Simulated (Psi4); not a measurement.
# MP2/cc-pVDZ (density fitting, density fitting for correlation, sweep point 1) run of BSiN2H5 (SMILES N[SiH]1BN1), part 2 of 2

Psi4 1.11. Earlier steps stand in the parts before.

### Step 3. The doublet anion

Contents of calc.in:

```
memory 1600 mb

molecule {
  -1 2
  N     -1.20526732     3.00107406     0.41233824
  Si     0.48925009     0.33164693     1.00249971
  B     -0.44200694    -3.07231673     0.20824782
  N      1.22926684    -1.83605790    -1.39537377
  H     -0.41819639     4.73055141     0.40232269
  H     -2.95137426     2.98066502    -0.33504844
  H      2.72347329     1.17333095     2.46647054
  H     -1.40085398    -5.10679588     0.21618467
  H      2.14294943    -2.28959217    -3.01014474
  units bohr
  symmetry c1
}

set globals {
  basis           cc-pVDZ
  reference       uhf
  puream          true
  scf_type        df
  num_frozen_docc 8
  maxiter         100
}

e, wfn = energy('mp2', return_wfn=True)
```

Run with:

```bash
$ psi4 -i calc.in -o calc.out -n 1
```

calc.out:

```text
Psi4 1.11 release

   => Loading Basis Set <=

    Name: CC-PVDZ
    Role: ORBITAL
    Keyword: BASIS

         ---------------------------------------------------------
                                   SCF
                              UHF Reference
                        1 Threads,   1525 MiB Core
         ---------------------------------------------------------

  ==> Geometry <==

    Molecular point group: c1
    Full point group: C1

    Geometry (in Bohr), charge = -1, multiplicity = 2:

       Center              X                  Y                   Z               Mass
    ------------   -----------------  -----------------  -----------------  -----------------
         N           -1.333743613474     3.094533158370     0.185885192609    14.003074004430
         SI           0.360773796526     0.425106028370     0.776046662609    27.976926534650
         B           -0.570483233474    -2.978857631630    -0.018205227391    11.009305360000
         N            1.100790546526    -1.742598801630    -1.621826817391    14.003074004430
         H           -0.546672683474     4.824010508370     0.175869642609     1.007825032230
         H           -3.079850553474     3.074124118370    -0.561501487391     1.007825032230
         H            2.594996996526     1.266790048370     2.240017492609     1.007825032230
         H           -1.529330273474    -5.013336781630    -0.010268377391     1.007825032230
         H            2.014473136526    -2.196133071630    -3.236597787391     1.007825032230

  Running in c1 symmetry.

  Rotational constants: A =      0.54307  B =      0.14094  C =      0.13840 [cm^-1]
  Rotational constants: A =  16280.91107  B =   4225.29415  C =   4148.98770 [MHz]
  Nuclear repulsion =  149.962674471596983

  Charge       = -1
  Multiplicity = 2
  Electrons    = 39
  Nalpha       = 20
  Nbeta        = 19

  ==> Algorithm <==

  SCF Algorithm Type is DF.
  DIIS enabled.
  MOM disabled.
  Fractional occupation disabled.
  Guess Type is SAD.
  Energy threshold   = 1.00e-08
  Density threshold  = 1.00e-08
  Integral threshold = 1.00e-12

  ==> Primary Basis <==

  Basis Set: CC-PVDZ
    Blend: CC-PVDZ
    Number of shells: 41
    Number of basis functions: 85
    Number of Cartesian functions: 89
    Spherical Harmonics?: true
    Max angular momentum: 2

   => Loading Basis Set <=

    Name: (CC-PVDZ AUX)
    Role: JKFIT
    Keyword: DF_BASIS_SCF

  ==> Integral Setup <==

  DFHelper Memory: AOs need 0.026 GiB; user supplied 1.118 GiB.
  SCF_SUBTYPE=INCORE selected. In-core MEM_DF algorithm will be used.
  Using in-core AOs.

  ==> MemDFJK: Density-Fitted J/K Matrices <==

    J tasked:                   Yes
    K tasked:                   Yes
    wK tasked:                   No
    Memory [MiB]:              1144
    Algorithm:                 Core
    Schwarz Cutoff:           1E-12
    Mask sparsity (%):       0.3045
    Fitting Condition:        1E-10

   => Auxiliary Basis Set <=

  Basis Set: (CC-PVDZ AUX)
    Blend: CC-PVDZ-JKFIT
    Number of shells: 153
    Number of basis functions: 437
    Number of Cartesian functions: 498
    Spherical Harmonics?: true
    Max angular momentum: 3

  Minimum eigenvalue in the overlap matrix is 3.0182985770E-03.
  Reciprocal condition number of the overlap matrix is 6.2507617251E-04.
    Using symmetric orthogonalization.

  ==> Pre-Iterations <==

  SCF Guess: Superposition of Atomic Densities via on-the-fly atomic UHF (no occupation information).

   -------------------------
    Irrep   Nso     Nmo
   -------------------------
     A         85      85
   -------------------------
    Total      85      85
   -------------------------

  ==> Iterations <==

                           Total Energy        Delta E     RMS |[F,P]|

   @DF-UHF iter SAD:  -424.69760207745617   -4.24698e+02   0.00000e+00
   @DF-UHF iter   1:  -425.09125551631962   -3.93653e-01   7.89815e-03 ADIIS/DIIS
   @DF-UHF iter   2:  -425.26363009273024   -1.72375e-01   4.73307e-03 ADIIS/DIIS
   @DF-UHF iter   3:  -425.33957898514370   -7.59489e-02   6.25010e-04 ADIIS/DIIS
   @DF-UHF iter   4:  -425.34180807984887   -2.22909e-03   2.52313e-04 ADIIS/DIIS
   @DF-UHF iter   5:  -425.34227299993813   -4.64920e-04   8.19788e-05 DIIS
   @DF-UHF iter   6:  -425.34239709148068   -1.24092e-04   4.82935e-05 DIIS
   @DF-UHF iter   7:  -425.34245061831274   -5.35268e-05   2.94604e-05 DIIS
   @DF-UHF iter   8:  -425.34248125658826   -3.06383e-05   1.55095e-05 DIIS
   @DF-UHF iter   9:  -425.34249099965689   -9.74307e-06   8.00269e-06 DIIS
   @DF-UHF iter  10:  -425.34249362553470   -2.62588e-06   3.95013e-06 DIIS
   @DF-UHF iter  11:  -425.34249423091825   -6.05384e-07   1.93269e-06 DIIS
   @DF-UHF iter  12:  -425.34249439118412   -1.60266e-07   9.27527e-07 DIIS
   @DF-UHF iter  13:  -425.34249443189805   -4.07139e-08   4.98452e-07 DIIS
   @DF-UHF iter  14:  -425.34249444470061   -1.28026e-08   2.81996e-07 DIIS
   @DF-UHF iter  15:  -425.34249444951860   -4.81799e-09   1.45659e-07 DIIS
   @DF-UHF iter  16:  -425.34249445054434   -1.02574e-09   7.09237e-08 DIIS
   @DF-UHF iter  17:  -425.34249445074374   -1.99407e-10   2.81671e-08 DIIS
   @DF-UHF iter  18:  -425.34249445076364   -1.98952e-11   1.09734e-08 DIIS
   @DF-UHF iter  19:  -425.34249445076534   -1.70530e-12   5.63644e-09 DIIS
  Energy and wave function converged.

  ==> Post-Iterations <==

   @Spin Contamination Metric:   2.159717546E-02
   @S^2 Expected:                7.500000000E-01
   @S^2 Observed:                7.715971755E-01
   @S   Expected:                5.000000000E-01
   @S   Observed:                5.000000000E-01

    Orbital Energies [Eh]
    ---------------------

    Alpha Occupied:

       1A    -68.577538     2A    -15.361711     3A    -15.290766
       4A     -7.330870     5A     -5.920904     6A     -4.029106
       7A     -4.027592     8A     -4.025657     9A     -0.961601
      10A     -0.913304    11A     -0.536480    12A     -0.491177
      13A     -0.461933    14A     -0.368800    15A     -0.331961
      16A     -0.270542    17A     -0.234082    18A     -0.221224
      19A     -0.111584    20A      0.071493

    Alpha Virtual:

      21A      0.335729    22A      0.364353    23A      0.388760
      24A      0.396846    25A      0.432887    26A      0.447213
      27A      0.488484    28A      0.505835    29A      0.518210
      30A      0.603829    31A      0.626566    32A      0.677273
      33A      0.708841    34A      0.742419    35A      0.803886
      36A      0.833529    37A      0.856791    38A      0.912192
      39A      0.922125    40A      0.951701    41A      0.958182
      42A      1.037416    43A      1.080328    44A      1.101998
      45A      1.165840    46A      1.189570    47A      1.245140
      48A      1.259366    49A      1.272828    50A      1.304177
      51A      1.314722    52A      1.329980    53A      1.424091
      54A      1.486329    55A      1.527068    56A      1.599606
      57A      1.670985    58A      1.679309    59A      1.761660
      60A      1.827665    61A      1.937157    62A      1.993985
      63A      2.017244    64A      2.031806    65A      2.070675
      66A      2.109861    67A      2.190065    68A      2.228282
      69A      2.250583    70A      2.406178    71A      2.476501
      72A      2.523826    73A      2.561965    74A      2.579482
      75A      2.651772    76A      2.696915    77A      2.766619
      78A      2.831763    79A      2.868454    80A      2.988413
      81A      3.027622    82A      3.178148    83A      3.331807
      84A      3.485026    85A      3.613858

    Beta Occupied:

       1A    -68.578418     2A    -15.362084     3A    -15.279955
       4A     -7.321721     5A     -5.922311     6A     -4.029974
       7A     -4.028262     8A     -4.027989     9A     -0.961793
      10A     -0.886407    11A     -0.526996    12A     -0.489616
      13A     -0.455508    14A     -0.351509    15A     -0.321014
      16A     -0.263999    17A     -0.213956    18A     -0.159498
      19A     -0.094328

    Beta Virtual:

      20A      0.333910    21A      0.369982    22A      0.393168
      23A      0.400096    24A      0.418572    25A      0.437311
      26A      0.449866    27A      0.503136    28A      0.519498
      29A      0.531445    30A      0.605578    31A      0.637465
      32A      0.701533    33A      0.722247    34A      0.756874
      35A      0.811760    36A      0.843192    37A      0.879611
      38A      0.925794    39A      0.939086    40A      0.955828
      41A      0.961626    42A      1.050723    43A      1.083932
      44A      1.108100    45A      1.173325    46A      1.197823
      47A      1.271505    48A      1.280845    49A      1.290074
      50A      1.312374    51A      1.331574    52A      1.374720
      53A      1.428872    54A      1.492566    55A      1.530836
      56A      1.602699    57A      1.676585    58A      1.689043
      59A      1.768053    60A      1.832641    61A      1.938608
      62A      1.995317    63A      2.021396    64A      2.033659
      65A      2.080843    66A      2.113146    67A      2.191217
      68A      2.233977    69A      2.255068    70A      2.409337
      71A      2.478005    72A      2.525088    73A      2.564710
      74A      2.596680    75A      2.656164    76A      2.698583
      77A      2.769284    78A      2.845164    79A      2.890386
      80A      2.988792    81A      3.033055    82A      3.185628
      83A      3.331697    84A      3.484930    85A      3.621467

    Final Occupation by Irrep:
              A
    DOCC [    19 ]
    SOCC [     1 ]
    NA   [    20 ]
    NB   [    19 ]

  @DF-UHF Final Energy:  -425.34249445076534

   => Energetics <=

    Nuclear Repulsion Energy =            149.9626744715969835
    One-Electron Energy =                -891.9396581579850363
    Two-Electron Energy =                 316.6344892356227092
    Total Energy =                       -425.3424944507653436

  UHF NO Occupations:
  HONO-2 :   18  A 1.9974145
  HONO-1 :   19  A 1.9932811
  HONO-0 :   20  A 1.0000000
  LUNO+0 :   21  A 0.0067189
  LUNO+1 :   22  A 0.0025855
  LUNO+2 :   23  A 0.0009514
  LUNO+3 :   24  A 0.0004006

Computation Completed

Properties will be evaluated at   0.000000,   0.000000,   0.000000 [a0]

Properties computed using the SCF density matrix

 Multipole Moments:

 ------------------------------------------------------------------------------------
     Multipole            Electronic (a.u.)      Nuclear  (a.u.)        Total (a.u.)
 ------------------------------------------------------------------------------------

 L = 1.  Multiply by 2.5417464519 to convert [e a0] to [Debye]
 Dipole X            :          0.2911178            0.0213621            0.3124800
 Dipole Y            :         -0.1043827            2.4761916            2.3718089
 Dipole Z            :          0.0291951           -0.6704448           -0.6412497
 Magnitude           :                                                    2.4767564

 ------------------------------------------------------------------------------------

	total time  =          4 seconds =       0.07 minutes

  //>>>>>>>>>>>>>>>>>>>>>>>>>>>>>>>>>>>//
  //               DFMP2               //
  //<<<<<<<<<<<<<<<<<<<<<<<<<<<<<<<<<<<//

   => Loading Basis Set <=

    Name: (CC-PVDZ AUX)
    Role: RIFIT
    Keyword: DF_BASIS_MP2

	 --------------------------------------------------------
	                          DF-MP2
	      2nd-Order Density-Fitted Moller-Plesset Theory
	              UMP2 Wavefunction,   1 Threads

	 --------------------------------------------------------

	 --------------------------------------------------------
	                 NBF =    85, NAUX =   314
	 --------------------------------------------------------
	   CLASS    FOCC     OCC    AOCC    AVIR     VIR    FVIR
	   ALPHA       8      20      12      65      65       0
	    BETA       8      19      11      66      66       0
	 --------------------------------------------------------

	-----------------------------------------------------------
	 ==================> DF-MP2 Energies <====================
	-----------------------------------------------------------
	 Reference Energy          =    -425.3424944507653436 [Eh]
	 Singles Energy            =      -0.0000000000000000 [Eh]
	 Same-Spin Energy          =      -0.1318046977627381 [Eh]
	 Opposite-Spin Energy      =      -0.3967230813056039 [Eh]
	 Correlation Energy        =      -0.5285277790683419 [Eh]
	 Total Energy              =    -425.8710222298336703 [Eh]
	-----------------------------------------------------------
	 ================> DF-SCS-MP2 Energies <==================
	-----------------------------------------------------------
	 SCS Same-Spin Scale       =       0.3333333333333333 [-]
	 SCS Opposite-Spin Scale   =       1.2000000000000000 [-]
	 SCS Same-Spin Energy      =      -0.0439348992542460 [Eh]
	 SCS Opposite-Spin Energy  =      -0.4760676975667246 [Eh]
	 SCS Correlation Energy    =      -0.5200025968209706 [Eh]
	 SCS Total Energy          =    -425.8624970475863165 [Eh]
	-----------------------------------------------------------

	total time  =          0 seconds =       0.00 minutes

    Psi4 run time: 0:00:05.06
```

Wall time 7.2 s (1 thread of Intel Xeon at 2.50GHz (Skylake/Cascade Lake), shared host); peak memory 0.28 GiB.

### Step 4. Summary of results

The summary covers parts 1 to 2.

At MP2/cc-pVDZ (density fitting, density fitting for correlation, sweep point 1), 8 core orbitals frozen:

| quantity | value |
| --- | --- |
| singlet BSiN2H5: total energy | -425.96592 Eh |
| singlet BSiN2H5: HOMO energy (Hartree–Fock orbitals) | -9.18 eV |
| singlet BSiN2H5: LUMO energy (Hartree–Fock orbitals) | 3.78 eV |
| singlet BSiN2H5: HOMO–LUMO gap (Hartree–Fock orbitals) | 12.96 eV |
| singlet BSiN2H5: correlation energy (8 core orbitals frozen) | -514.9 mEh |
| doublet anion: total energy | -425.87102 Eh |
| doublet anion: HOMO energy (Hartree–Fock orbitals) (highest over α and β) | 1.95 eV |
| doublet anion: LUMO energy (Hartree–Fock orbitals) (lowest over α and β) | 9.09 eV |
| doublet anion: correlation energy (8 core orbitals frozen) | -528.5 mEh |
| doublet anion: ⟨S²⟩ of the reference determinant | 0.772 |
| vertical electron affinity (to the doublet anion) | -2.582 eV |

The anion lies 2.58 eV (249 kJ/mol) above the neutral: the electron isn't bound at this level, and such a value depends on the basis. Without diffuse functions anions come out too high. The HOMO (doublet anion) lies at positive energy, 1.95 eV: the electron is unbound at this level or held by a compact basis; values depend on the basis.
